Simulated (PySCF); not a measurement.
**VO2 (SMILES [O]=[V]=[O]) at 6 levels**

We compute a comparison of 6 runs (UPBE/def2-SVP, UPBE/ma-def2-SVP, UPBE/def2-TZVP, UPBE/ma-def2-TZVP, UPBE/def2-TZVPD, UPBE/def2-TZVPPD) of VO2. The job is set up through a Python script.

The results are computed with PySCF 2.14.0.

1 further run of the same task is left out (set aside as unsound or not needed).

### 1 The structure to begin with

The species is VO2 (3 atoms), meant as a doublet with charge 0. SMILES: `[O]=[V]=[O]`. Geometry: a GFN2-xTB relaxation, a rough one for these elements and not checked as a minimum.

Bond lengths: V1–O2 1.526 Å, V1–O3 1.526 Å. Angles: O2–V1–O3 109.9°.

### 2 Energy and one-electron properties at UPBE/def2-SVP (run 1)

The input, input.xyz:

```xyz
3
O2V
V      0.004410    -0.005750    -0.584070
O      1.246790    -0.018680     0.301720
O     -1.251200     0.024430     0.282340
```

The input, job.py:

```python
from pyscf import gto, dft

mol = gto.M(
    atom='input.xyz',
    max_memory=1860,
    basis='def2-svp',
    spin=1,
    verbose=4,
)

calc0 = dft.UKS(mol, xc='pbe')
calc0.conv_tol = 1e-10
calc0.grids.level = 4
calc0.kernel()
if not calc0.converged:
    calc0 = calc0.newton().run(calc0.mo_coeff, calc0.mo_occ)

e_final = calc0.e_tot
print(f'total energy: {e_final:.8f} hartree')
calc0.analyze()
quad = calc0.quad_moment()
```

Started as:

```console
$ OMP_NUM_THREADS=1 python job.py
```

What it wrote:

```text
PySCF version 2.14.0

[INPUT] num. atoms = 3
[INPUT] num. electrons = 39
[INPUT] charge = 0
[INPUT] spin (= nelec alpha-beta = 2S) = 1
[INPUT] symmetry False subgroup None
[INPUT] Mole.unit = angstrom
[INPUT] Symbol           X                Y                Z      unit          X                Y                Z       unit  Magmom
[INPUT]  1 V      0.004410000000  -0.005750000000  -0.584070000000 AA    0.008333692209  -0.010865925216  -1.103732337575 Bohr   0.0
[INPUT]  2 O      1.246790000000  -0.018680000000   0.301720000000 AA    2.356091634846  -0.035300084007   0.570168166304 Bohr   0.0
[INPUT]  3 O     -1.251200000000   0.024430000000   0.282340000000 AA   -2.364425327056   0.046166009223   0.533545274010 Bohr   0.0

nuclear repulsion = 141.18085926395
number of shells = 23
number of NR pGTOs = 121
number of NR cGTOs = 59
basis = def2-svp
ecp = {}

[... 35 lines left out ...]
[... the frontier-level lines of each cycle are left out ...]
[... 66 lines left out ...]
converged SCF energy = -1093.8710419442  <S^2> = 0.75656087  2S+1 = 2.0065501
[... 2 lines left out ...]
Total Energy =                       -1093.871041944197486
[... 1 line left out ...]
One-electron Energy =                -1784.166328020703304
[... 1 line left out ...]
Two-electron Coulomb Energy =          611.230034819888715
[... 4 lines left out ...]
MO #1   energy= -195.667951339086  | -195.667180090902  occ= 1 | 1
[... 1 line left out ...]
MO #3   energy= -18.7497020658743  | -18.7507300341479  occ= 1 | 1
[... 81 lines left out ...]
Dipole moment(X, Y, Z, Debye):  0.03102, -0.04074, -4.13471
Traceless quadrupole moment (Debye*A):
```

Run time: 9.3 s. Hardware: 1 thread of Arm Neoverse V1, shared host; peak memory 0.3 GiB.

Atomic charges (e):

```csv
atom,Mulliken
V1,+0.713
O2,-0.356
O3,-0.356
```

### 3 The charge distribution at UPBE/ma-def2-SVP (run 2)

The input, run.py:

```python
from pyscf import gto, dft

system = gto.M(
    atom='V 0.004410 -0.005750 -0.584070; O 1.246790 -0.018680 0.301720; O -1.251200 0.024430 0.282340',
    max_memory=1860,
    basis='ma-def2-svp',
    verbose=4,
    charge=0,
    spin=1,
)

myscf = dft.UKS(system, xc='pbe')
myscf.grids.level = 4
myscf.conv_tol = 1e-10
myscf.kernel()
if not myscf.converged:
    myscf = myscf.newton().run(myscf.mo_coeff, myscf.mo_occ)

e_final = myscf.e_tot
print('E = %.10f Eh' % e_final)
dip = myscf.dip_moment()
pop, q = myscf.mulliken_pop()
quad = myscf.quad_moment()
```

Started as:

```console
$ OMP_NUM_THREADS=1 python run.py
```

What it wrote:

```text
PySCF version 2.14.0

[INPUT] num. atoms = 3
[INPUT] num. electrons = 39
[INPUT] charge = 0
[INPUT] spin (= nelec alpha-beta = 2S) = 1
[INPUT] symmetry False subgroup None
[INPUT] Mole.unit = angstrom
[INPUT] Symbol           X                Y                Z      unit          X                Y                Z       unit  Magmom
[INPUT]  1 V      0.004410000000  -0.005750000000  -0.584070000000 AA    0.008333692209  -0.010865925216  -1.103732337575 Bohr   0.0
[INPUT]  2 O      1.246790000000  -0.018680000000   0.301720000000 AA    2.356091634846  -0.035300084007   0.570168166304 Bohr   0.0
[INPUT]  3 O     -1.251200000000   0.024430000000   0.282340000000 AA   -2.364425327056   0.046166009223   0.533545274010 Bohr   0.0

nuclear repulsion = 141.18085926395
number of shells = 28
number of NR pGTOs = 126
number of NR cGTOs = 64
basis = ma-def2-svp
ecp = {}

[... 37 lines left out ...]
WARN: HOMO -0.287123229057895 >= LUMO -0.287123229057894
[... 62 lines left out ...]
converged SCF energy = -1093.87477990019  <S^2> = 0.75626007  2S+1 = 2.0062503
[... 1 line left out ...]
Dipole moment(X, Y, Z, Debye):  0.03501, -0.04605, -4.66906
[... 10 lines left out ...]
Traceless quadrupole moment (Debye*A):
```

It took 10 s on 1 thread of Arm Neoverse V1, shared host; peak memory 0.31 GiB.

Atomic charges (e):

```csv
atom,Mulliken
V1,+0.589
O2,-0.295
O3,-0.295
```

Runs 3 to 5 aren't shown in full; the table further down has their settings and results.

### 4 The charge distribution at UPBE/def2-TZVPPD (run 6)

The input, input.py:

```python
# VO2
from pyscf import gto, dft

molecule = gto.M(
    atom='''
V      0.008334    -0.010866    -1.103732
O      2.356092    -0.035300     0.570168
O     -2.364425     0.046166     0.533545
''',
    charge=0,
    spin=1,
    verbose=4,
    unit='bohr',
    max_memory=1860,
    basis='def2-tzvppd',
)

mf = dft.UKS(molecule, xc='pbe')
mf.conv_tol = 1e-10
mf.grids.level = 4
mf.kernel()
if not mf.converged:
    mf = mf.newton().run(mf.mo_coeff, mf.mo_occ)

etot = mf.e_tot
print(f'total energy: {etot:.8f} hartree')
dip = mf.dip_moment()
pop, q = mf.mulliken_pop()
quad = mf.quad_moment()
```

Started as:

```console
$ OMP_NUM_THREADS=1 python input.py
```

What it wrote:

```text
PySCF version 2.14.0

[INPUT] num. atoms = 3
[INPUT] num. electrons = 39
[INPUT] charge = 0
[INPUT] spin (= nelec alpha-beta = 2S) = 1
[INPUT] symmetry False subgroup None
[INPUT] Mole.unit = bohr
[INPUT] Symbol           X                Y                Z      unit          X                Y                Z       unit  Magmom
[INPUT]  1 V      0.004410162876  -0.005750039574  -0.584069821363 AA    0.008334000000  -0.010866000000  -1.103732000000 Bohr   0.0
[INPUT]  2 O      1.246790193231  -0.018679955545   0.301719911996 AA    2.356092000000  -0.035300000000   0.570168000000 Bohr   0.0
[INPUT]  3 O     -1.251199826930   0.024429995119   0.282339855000 AA   -2.364425000000   0.046166000000   0.533545000000 Bohr   0.0

nuclear repulsion = 141.180872634134
number of shells = 47
number of NR pGTOs = 224
number of NR cGTOs = 147
basis = def2-tzvppd
ecp = {}

[... 37 lines left out ...]
WARN: HOMO -0.284471133235706 >= LUMO -0.284471133235703
[... 58 lines left out ...]
converged SCF energy = -1094.18392041155  <S^2> = 0.75588813  2S+1 = 2.0058795
total energy: -1094.18392041 hartree
Dipole moment(X, Y, Z, Debye):  0.03306, -0.04348, -4.41041
[... 10 lines left out ...]
Traceless quadrupole moment (Debye*A):
```

It took 29 s on 1 thread of Arm Neoverse V1, shared host; peak memory 0.96 GiB.

Atomic charges (e):

```csv
atom,Mulliken
V1,+1.116
O2,-0.558
O3,-0.558
```

### 5 Overview of the runs

```csv
run,level,energy (Eh),dipole moment (D),HOMO energy (eV),LUMO energy (eV),wall time
1,UPBE/def2-SVP,-1093.871042,4.14,-4.37,-3.72,9.3 s
2,UPBE/ma-def2-SVP,-1093.874780,4.67,-4.75,-4.10,10 s
3,UPBE/def2-TZVP,-1094.179721,4.54,-4.69,-4.01,18 s
4,UPBE/ma-def2-TZVP,-1094.181252,4.46,-4.77,-4.14,21 s
5,UPBE/def2-TZVPD,-1094.182021,4.41,-4.76,-4.13,23 s
6,UPBE/def2-TZVPPD,-1094.183920,4.41,-4.76,-4.12,29 s
```

Convergence of the total energy of doublet VO2 with the basis set, against the last point:

```csv
basis set,from the last (mEh),wall time
def2-SVP,+312.878,9.3 s
ma-def2-SVP,+309.141,10 s
def2-TZVP,+4.199,18 s
ma-def2-TZVP,+2.668,21 s
def2-TZVPD,+1.899,23 s
def2-TZVPPD,+0.000,29 s
```

Convergence of the dipole moment of doublet VO2 with the basis set, against the last point:

```csv
basis set,from the last (D),wall time
def2-SVP,-0.2757,9.3 s
ma-def2-SVP,+0.2587,10 s
def2-TZVP,+0.1330,18 s
ma-def2-TZVP,+0.0471,21 s
def2-TZVPD,+0.0006,23 s
def2-TZVPPD,+0.0000,29 s
```

### 6 What came out

| quantity | value |
| --- | --- |
| run 6: total energy | -1094.18392 Eh |
| run 6: dipole moment | 4.41 D |
| run 6: HOMO energy (highest over α and β) | -4.76 eV |
| run 6: LUMO energy (lowest over α and β) | -4.12 eV |
| run 6: ⟨S²⟩ | 0.756 |

**Reading.** For the total energy of doublet VO2 to stay within 10 mEh of the last point, def2-TZVP is the first point of the series from which all later ones do (18 s against 29 s). For the dipole moment of doublet VO2 to stay within 0.1 D of the last point, ma-def2-TZVP is the first point of the series from which all later ones do (21 s against 29 s). The dipole moment (its size) runs from 4.14 D (UPBE/def2-SVP) to 4.67 D (UPBE/ma-def2-SVP). All runs together took 1.9 min, the longest 29 s.
